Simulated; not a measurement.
# WS2 (fluorite type): from bands to localised orbitals, part 4 of 4

Where do the localised orbitals of WS2 (fluorite type) sit, how far are they spread, and how do the settings change that? The runs, in order: PBE, anion s p, 6×6×6; PBE, anion s p, 4×4×4; PBE, anion s p, 8×8×8; PBE, anion p, 6×6×6; PBE, metal d and anion p, 6×6×6; PBE, metal d and anion p, disentangled, 6×6×6; PBE, metal d, 6×6×6; r2SCAN, anion s p, 6×6×6; r2SCAN, metal d, 6×6×6; r2SCAN, anion p, 6×6×6 (level, trial orbitals, Wannier mesh).

Plane waves, PAW; no spin polarisation; no spin-orbit coupling unless a run is so named. Earlier steps stand in the parts before.

**10. r2SCAN, metal d, 6×6×6**

Input file input.yaml:

```yaml
crystal:
  lattice:
    - [0.0, 2.9311595465, 2.9311595465]
    - [2.9311595465, 0.0, 2.9311595465]
    - [2.9311595465, 2.9311595465, 0.0]
  atoms:
    - { symbol: W, position: [0.0, 0.0, 0.0] }
    - { symbol: S, position: [0.25, 0.25, 0.25] }
    - { symbol: S, position: [0.75, 0.75, 0.75] }
kpoints:
  mp_grid: { grid: [6, 6, 6] }
  band_path:
    path:
      - [[0.0, 0.0, 0.0], [0.5, 1.738346873353e-35, 0.5], [0.625, 0.25, 0.625]]
      - [[0.375, 0.375, 0.75], [0.0, 0.0, 0.0], [0.5, 0.5, 0.5], [0.5, 0.25, 0.75], [0.5, 1.738346873353e-35, 0.5]]
    npoints: 10
hamiltonian:
  xc: r2scan
scf:
  occupations: { method: fermi_dirac, width: 0.02 }
  n_extra_bands: 6
output:
  forces: false
  stress: false
  eigenvalues: true
  wannier:
    kmesh: [6, 6, 6]
    projections: [{ species: W, l: d, shell: 5 }]
    minimise: true
    write_hr: true
    conv_tol: 1.0e-08
    max_iter: 3000
  write_density: true
  write_potential: true
  elf: true
  volumetric_format: npy
```

Run with:

```bash
> dft run input.yaml --threads 4 --pin off --max-ram 3686MiB --backend cpu --events-out ev --progress --plain --runs-dir out
```

Standard output, shortened:

```text
Warning: RAYON_NUM_THREADS=4 ignored (pool sized by the plan → 4); use --threads N
scf.n_extra_bands = 6 over 13 filled bands (N_el = 26.0): the run solves 19 bands
[...]
Pseudopotentials: kind: paw
Pseudopotential: W, paw, valence charge 14, recommended cutoff 500 eV (meta_gga), W.paw
Pseudopotential: S, paw, valence charge 6, recommended cutoff 500 eV (meta_gga), S.paw
Functional definition: r2SCAN
[...]
Crystal: 3 atoms, lattice volume = 50.367 Å³
[...]
Fermi energy:    12.749480 eV
[...]
--- Band table (eV; the first three rows and the last of 16) ---
  k-point 0: bands = ["-63.5015", "-27.0980", "-27.0980", "-27.0980", "-3.9423", "1.1448", "5.9658", "5.9658", "5.9658", "11.6790", "11.6790", "11.8068", "11.8068", "11.8068", "17.6235", "17.6235", "17.6235", "17.8744", "17.8744"]
[...]
Wannier search: line search 1 of at most 3000: gauge-dependent spread (as the search counts it) 0.5440798 Å², largest recent change 7.9e-2 Å² and fall left 5.6e-5 Å² against conv_tol 1.0e-8 Å², 0 stops escaped
```

Wall time 3 s (4 threads of Arm Neoverse V2, shared host); peak memory 0.46 GiB.

wannier.win names the bands that the functions span: combinations of 7-17 (counted from 1; 13 are filled by count, though the bands overlap). Combinations are drawn from entangled bands, so such a model needn't follow any one band.

The head of wannier.spreads.toml:

```toml
omega_i_ang2 = 19.860113093958848
omega_d_ang2 = 0.000000000000000000457831946145254
omega_od_ang2 = 0.544006172645966
omega_total_ang2 = 20.404119266604813
least_projectability = 0.4592741420134698
b_vectors_match_mmn = true
n_iter = 8
converged = true
rejected_fitted_steps = 0
```

The functions (centres in Å, on-site energies from the highest level of the last filled band):

| n | x | y | z | spread (Å²) | on-site (eV) | nearest atoms | distance (Å) |
| --- | --- | --- | --- | --- | --- | --- | --- |
| 1 | 0.000 | 0.000 | 0.000 | 3.143 | -1.149 | W1 | 0.00 |
| 2 | 0.000 | 0.000 | 0.000 | 4.706 | -2.054 | W1 | 0.00 |
| 3 | 0.000 | 0.000 | 0.000 | 4.706 | -2.054 | W1 | 0.00 |
| 4 | 0.000 | 0.000 | 0.000 | 3.143 | -1.149 | W1 | 0.00 |
| 5 | 0.000 | 0.000 | 0.000 | 4.706 | -2.054 | W1 | 0.00 |

Along the path each interpolated band stays within 0.91, 1.09, 1.37, 0.94, 1.63 eV of the nearest computed level, from the lowest band up.

Misses of an eV or more mean that the model does not follow those bands.

**11. r2SCAN, anion p, 6×6×6**

input.yaml: that of step 10 with these lines changed.

```diff
@@ -27,3 +27,3 @@
     kmesh: [6, 6, 6]
-    projections: [{ species: W, l: d, shell: 5 }]
+    projections: [{ species: S, l: p, shell: 3 }]
     minimise: true
@@ -32,5 +32 @@
     max_iter: 3000
-  write_density: true
-  write_potential: true
-  elf: true
-  volumetric_format: npy
```

Run with:

```bash
> dft run input.yaml --threads 4 --pin off --max-ram 3686MiB --backend cpu --events-out ev --progress --plain --runs-dir out
```

Standard output, shortened:

```text
Warning: RAYON_NUM_THREADS=4 ignored (pool sized by the plan → 4); use --threads N
scf.n_extra_bands = 6 over 13 filled bands (N_el = 26.0): the run solves 19 bands
[...]
[... 4 set-up lines as earlier in the session ...]
[...]
Crystal: 3 atoms, lattice volume = 50.367 Å³
[...]
Fermi energy:    12.749480 eV
[...]
--- Band table (eV; the first three rows and the last of 16) ---
  k-point 0: bands = ["-63.5015", "-27.0980", "-27.0980", "-27.0980", "-3.9423", "1.1448", "5.9658", "5.9658", "5.9658", "11.6790", "11.6790", "11.8068", "11.8068", "11.8068", "17.6235", "17.6235", "17.6235", "17.8744", "17.8744"]
[...]
Wannier search: line search 1 of at most 3000: gauge-dependent spread (as the search counts it) 1.3036763 Å², largest recent change 2.8e-2 Å² and fall left 2.1e-5 Å² against conv_tol 1.0e-8 Å², 0 stops escaped
```

Wall time 3.1 s (4 threads of Arm Neoverse V2, shared host); peak memory 0.46 GiB.

wannier.win names the bands that the functions span: combinations of 7-14 (counted from 1; 13 are filled by count, though the bands overlap). Combinations are drawn from entangled bands, so such a model needn't follow any one band.

The head of wannier.spreads.toml:

```toml
omega_i_ang2 = 15.452002896263672
omega_d_ang2 = 0.019679626317357757
omega_od_ang2 = 0.9255994719743125
omega_total_ang2 = 16.397281994555343
least_projectability = 0.5826472983138363
b_vectors_match_mmn = true
n_iter = 27
converged = true
rejected_fitted_steps = 0
```

The functions (centres in Å, on-site energies from the highest level of the last filled band):

| n | x | y | z | spread (Å²) | on-site (eV) | nearest atoms | distance (Å) |
| --- | --- | --- | --- | --- | --- | --- | --- |
| 1 | 1.668 | 1.571 | 1.360 | 2.734 | -4.721 | S2 | 0.25 |
| 2 | 1.362 | 1.262 | 1.363 | 2.732 | -4.725 | S2 | 0.25 |
| 3 | 1.362 | 1.568 | 1.669 | 2.732 | -4.725 | S2 | 0.25 |
| 4 | 4.500 | 4.193 | 4.294 | 2.732 | -4.725 | S3 | 0.25 |
| 5 | 4.194 | 4.502 | 4.291 | 2.734 | -4.721 | S3 | 0.25 |
| 6 | 4.500 | 4.499 | 4.601 | 2.732 | -4.725 | S3 | 0.25 |

Along the path each interpolated band stays within 0.02, 0.02, 0.03, 0.34, 0.24, 0.08 eV of the nearest computed level, from the lowest band up.

**12. Comparison**

| run | functions | total spread (Å²) | invariant part (Å²) | mean spread (Å²) | largest miss of a band (eV) | time |
| --- | --- | --- | --- | --- | --- | --- |
| PBE, anion s p, 6×6×6 | 8 | 15.411 | 13.833 | 1.926 | 0.27 | 1.9 s |
| PBE, anion s p, 4×4×4 | 8 | 13.400 | 11.724 | 1.675 | 0.51 | 1.2 s |
| PBE, anion s p, 8×8×8 | 8 | 16.770 | 15.223 | 2.096 | 0.27 | 3.1 s |
| PBE, anion p, 6×6×6 | 6 | 17.025 | 16.017 | 2.837 | 0.27 | 1.7 s |
| PBE, metal d and anion p, 6×6×6 | 11 | 22.411 | 20.305 | 2.037 | 0.40 | 2.4 s |
| PBE, metal d and anion p, disentangled, 6×6×6 | 11 | 19.798 | 18.451 | 1.800 | 0.98 | 3.3 s |
| PBE, metal d, 6×6×6 | 5 | 20.586 | 20.026 | 4.117 | 1.44 | 1.6 s |
| r2SCAN, anion s p, 6×6×6 | 8 | 14.758 | 13.252 | 1.845 | 0.34 | 3.3 s |
| r2SCAN, metal d, 6×6×6 | 5 | 20.404 | 19.860 | 4.081 | 1.63 | 3 s |
| r2SCAN, anion p, 6×6×6 | 6 | 16.397 | 15.452 | 2.733 | 0.34 | 3.1 s |

**13. Summary of results**

The summary covers parts 1 to 4.

```
                                                   quantity                         value
                        total spread, PBE, anion s p, 6×6×6     15.41 Å² over 8 functions
                        total spread, PBE, anion s p, 4×4×4     13.40 Å² over 8 functions
                        total spread, PBE, anion s p, 8×8×8     16.77 Å² over 8 functions
                          total spread, PBE, anion p, 6×6×6     17.02 Å² over 6 functions
              total spread, PBE, metal d and anion p, 6×6×6    22.41 Å² over 11 functions
total spread, PBE, metal d and anion p, disentangled, 6×6×6    19.80 Å² over 11 functions
                          total spread, PBE, metal d, 6×6×6     20.59 Å² over 5 functions
                     total spread, r2SCAN, anion s p, 6×6×6     14.76 Å² over 8 functions
                       total spread, r2SCAN, metal d, 6×6×6     20.40 Å² over 5 functions
                       total spread, r2SCAN, anion p, 6×6×6     16.40 Å² over 6 functions
                                   centres of the first set  0.71 Å from the nearest atom
```

**Reading.** With PBE, anion s p, 6×6×6 the 8 functions move off the atoms, with a mean spread of 1.93 Å²; 90 % of the total is gauge invariant. The total spread goes from 13.40 Å² on 4×4×4 to 16.77 Å² on 8×8×8: finite differences in k understate it on coarse meshes, while the largest miss of a band goes from 0.51 to 0.27 eV. On one set and mesh the functional gives 15.41 (PBE), 14.76 (r2SCAN) Å². The disentangled models miss some band by up to 1.0 eV, which may lie outside their frozen windows.
